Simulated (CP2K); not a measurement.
# Two attempts at Si2H5SF (SMILES F[SiH]([SiH3])S)

Wanted: energy and forces of Si2H5SF, GFN2-xTB.

The results are computed with CP2K 2026.2.

## (1) The structure to begin with

Si2H5SF has 9 atoms, charge 0, and is taken as a singlet. SMILES: `F[SiH]([SiH3])S`. The shape is that of a GFN2-xTB optimisation. This is one conformer, not always the lowest.

Bond lengths: F1–Si2 1.620 Å, Si2–Si3 2.312 Å, Si2–S4 2.163 Å, Si2–H5 1.451 Å, Si3–H6 1.464 Å, Si3–H7 1.464 Å, Si3–H8 1.467 Å, S4–H9 1.325 Å. Some angles: F1–Si2–Si3 107.9°, F1–Si2–S4 104.7°, Si3–Si2–S4 114.1°, F1–Si2–H5 102.7°, Si3–Si2–H5 122.9°, S4–Si2–H5 102.7°, Si2–Si3–H6 110.3°, Si2–Si3–H7 109.6°, Si2–Si3–H8 112.1°, Si2–S4–H9 95.8°.

## (2) First attempt

File run.inp:

```
&global
   project_name run
   run_type ENERGY_FORCE
   print_level MEDIUM
&end global
&force_eval
   method QUICKSTEP
   &dft
      charge 6
      ! Quickstep
      &qs
         method XTB
         eps_default 1.0E-10
         &xtb
            gfn_type TBLITE
            &tblite
               method GFN2
            &end tblite
            check_atomic_charges F
         &end xtb
      &end qs
      ! isolated system
      &poisson
         periodic NONE
         poisson_solver ANALYTIC
      &end poisson
      &scf
         scf_guess ATOMIC
         eps_scf 1.0E-06
         max_scf 92
         added_mos 2
         &diagonalization
            algorithm STANDARD
         &end diagonalization
         &mixing
            method DIRECT_P_MIXING
            alpha 0.4
         &end mixing
         &smear ON
            method FERMI_DIRAC
            electronic_temperature [K] 300
         &end smear
      &end scf
      &print
         &moments
            periodic F
            reference COM
            max_moment 1
         &end moments
         &mo ON
            energies T
            occupation_numbers T
            ndigits 6
            &each
               qs_scf 0
            &end each
            add_last NUMERIC
         &end mo
         &hirshfeld OFF
         &end hirshfeld
      &end print
   &end dft
   &subsys
      &cell
         abc 14.1 14.3 15.1
         periodic NONE
      &end cell
      &coord
         F     -2.028670     0.391740    -0.317530
         Si    -0.460580     0.797160    -0.295090
         Si     0.621770    -0.636280     1.160060
         S      0.181410     0.617680    -2.353260
         H     -0.504200     2.234070    -0.097910
         H      2.048910    -0.317760     1.220680
         H      0.053030    -0.493880     2.501700
         H      0.488140    -2.039890     0.753540
         H     -0.399810    -0.552840    -2.572190
      &end coord
      &topology
         &center_coordinates
         &end center_coordinates
      &end topology
   &end subsys
   ! extra output
   &print
      &forces ON
      &end forces
   &end print
&end force_eval
```

Started as:

```bash
$ OMP_NUM_THREADS=1 cp2k.psmp run.inp > run.out
```

Log:

```text
CP2K| version string:                                       CP2K version 2026.2
[...]
 GLOBAL| Method name                                                        CP2K
[...]
 GLOBAL| Run type                                                   ENERGY_FORCE
[...]
                             - Atoms:                                          9
[...]
                             - Spherical basis functions:                     36
[...]
 Number of electrons:                                                         20
[...]
  *** SCF run converged in    58 steps ***
[...]
  Fermi energy:                                                -1.53686303635883
[...]
 TB_DIPOLE| Moment [Debye]         13.12592770      -3.42408082       1.31483815
 TB_DIPOLE| Derivative [a.u.]       0.00000000       0.00000000       0.00000000
[...]
 ENERGY| Total FORCE_EVAL ( QS ) energy [hartree]             -8.200120485284129
 FORCES| Atomic forces [hartree/bohr]
 FORCES|   Atom     x               y               z               |f|
 FORCES|      1  2.95264678E-02  6.71392805E-03  4.12672745E-03   3.05600885E-02
 FORCES|      2 -8.65630375E-02  2.37998544E-02  1.91028382E-02   9.17851347E-02
 FORCES|      3  2.48268994E-02 -3.90914614E-02  3.88732449E-02   6.04619421E-02
 FORCES|      4  4.96629367E-02  4.80970308E-02 -1.21912341E-01   1.40151170E-01
 FORCES|      5 -6.09429481E-03  4.68479247E-02  1.54162484E-02   4.96943578E-02
 FORCES|      6  5.55463266E-02  3.04670843E-02  4.35543605E-03   6.35028144E-02
 FORCES|      7 -2.10744767E-02 -7.50891904E-03  6.52372766E-02   6.89668014E-02
 FORCES|      8 -1.98547346E-02 -5.68796138E-02 -4.43393613E-03   6.04082837E-02
 FORCES|      9 -2.59760869E-02 -5.24458280E-02 -2.07654945E-02   6.21009479E-02
 FORCES| Sum    -1.38777878E-16  3.12250226E-16  6.59194921E-17
 FORCES| Total atomic force                                       3.48001268E-16
[...]
```

Wall time 0.54 s (1 thread of Arm Neoverse N1, shared host); peak memory 0.14 GiB.

## (3) What went wrong

The run finished; that doesn't make the result usable.

Cause: the charge typed isn't that of the species meant. To mend it: charge 0 in place of 6.

## (4) Try two

File run.inp:

```
&GLOBAL
  PROJECT_NAME run
  RUN_TYPE ENERGY_FORCE
  PRINT_LEVEL MEDIUM
&END GLOBAL
&FORCE_EVAL
  METHOD QUICKSTEP
  &DFT
    &QS
      METHOD XTB
      EPS_DEFAULT 1.0E-10
      &XTB
        GFN_TYPE TBLITE
        &TBLITE
          METHOD GFN2
        &END TBLITE
        CHECK_ATOMIC_CHARGES F
      &END XTB
    &END QS
    &POISSON
      PERIODIC NONE
      POISSON_SOLVER ANALYTIC
    &END POISSON
    &SCF
      SCF_GUESS ATOMIC
      EPS_SCF 1.0E-06
      MAX_SCF 150
      ADDED_MOS 2
      &DIAGONALIZATION
        ALGORITHM STANDARD
      &END DIAGONALIZATION
      &MIXING
        METHOD DIRECT_P_MIXING
        ALPHA 0.4
      &END MIXING
      &SMEAR ON
        METHOD FERMI_DIRAC
        ELECTRONIC_TEMPERATURE [K] 300
      &END SMEAR
    &END SCF
    &PRINT
      &MOMENTS
        PERIODIC F
        REFERENCE COM
        MAX_MOMENT 1
      &END MOMENTS
      &MO ON
        ENERGIES T
        OCCUPATION_NUMBERS T
        NDIGITS 6
        &EACH
          QS_SCF 0
        &END EACH
        ADD_LAST NUMERIC
      &END MO
      &HIRSHFELD OFF
      &END HIRSHFELD
    &END PRINT
  &END DFT
  ! structure
  &SUBSYS
    &CELL
      ABC 14.1 14.3 15.1
      PERIODIC NONE
    &END CELL
    &COORD
      F     -2.028670     0.391740    -0.317530
      Si    -0.460580     0.797160    -0.295090
      Si     0.621770    -0.636280     1.160060
      S      0.181410     0.617680    -2.353260
      H     -0.504200     2.234070    -0.097910
      H      2.048910    -0.317760     1.220680
      H      0.053030    -0.493880     2.501700
      H      0.488140    -2.039890     0.753540
      H     -0.399810    -0.552840    -2.572190
    &END COORD
    &TOPOLOGY
      &CENTER_COORDINATES
      &END CENTER_COORDINATES
    &END TOPOLOGY
  &END SUBSYS
  ! extra output
  &PRINT
    &FORCES ON
    &END FORCES
  &END PRINT
&END FORCE_EVAL
```

Started as:

```bash
$ OMP_NUM_THREADS=1 cp2k.psmp -i run.inp -o run.out
```

Log:

```text
CP2K| version string:                                       CP2K version 2026.2
[...]
 GLOBAL| Method name                                                        CP2K
[...]
 GLOBAL| Run type                                                   ENERGY_FORCE
[...]
                             - Atoms:                                          9
[...]
                             - Spherical basis functions:                     36
[...]
 Number of electrons:                                                         26
[...]
  *** SCF run converged in    20 steps ***
[...]
  Fermi energy:                                                -0.26749113191205
[...]
 TB_DIPOLE| Moment [Debye]          1.05786429      -0.92115250       2.52141447
 TB_DIPOLE| Derivative [a.u.]       0.00000000       0.00000000       0.00000000
[...]
 ENERGY| Total FORCE_EVAL ( QS ) energy [hartree]            -14.062787513641211
 FORCES| Atomic forces [hartree/bohr]
 FORCES|   Atom     x               y               z               |f|
 FORCES|      1  6.36212132E-05 -1.95331225E-05 -4.44062100E-05   8.00069568E-05
 FORCES|      2  8.48764116E-05 -3.31845479E-04  1.55986275E-04   3.76373677E-04
 FORCES|      3 -2.48063185E-04  1.76303530E-04 -9.27164775E-05   3.18142458E-04
 FORCES|      4 -5.58925203E-05 -7.35109912E-05  4.17907980E-05   1.01362273E-04
 FORCES|      5  1.34848940E-05  1.57956854E-04 -1.79703044E-05   1.59546676E-04
 FORCES|      6 -3.30846514E-05 -3.92864357E-05  3.74919888E-05   6.35898373E-05
 FORCES|      7  1.21283998E-04 -1.69849547E-05 -1.15455579E-04   1.68310094E-04
 FORCES|      8  4.44489755E-05  3.58446408E-05  4.04391401E-05   6.99705206E-05
 FORCES|      9  9.32486432E-06  1.11055958E-04 -5.15963059E-06   1.11566127E-04
 FORCES| Sum    -1.76979064E-16  4.25413827E-17  1.51246203E-17
 FORCES| Total atomic force                                       1.82647509E-16
[...]
```

It took 0.42 s on 1 thread of Arm Neoverse N1, shared host; peak memory 0.14 GiB.

## (5) Results

Level: GFN2-xTB.

| quantity | value |
| --- | --- |
| total energy | -14.06279 Eh |
| dipole moment (from atomic charges alone) | 2.89 D |
| HOMO energy | -10.27 eV |
| LUMO energy | -6.38 eV |
| HOMO–LUMO gap | 3.89 eV |
| largest force on an atom | 0.019 eV/Å |
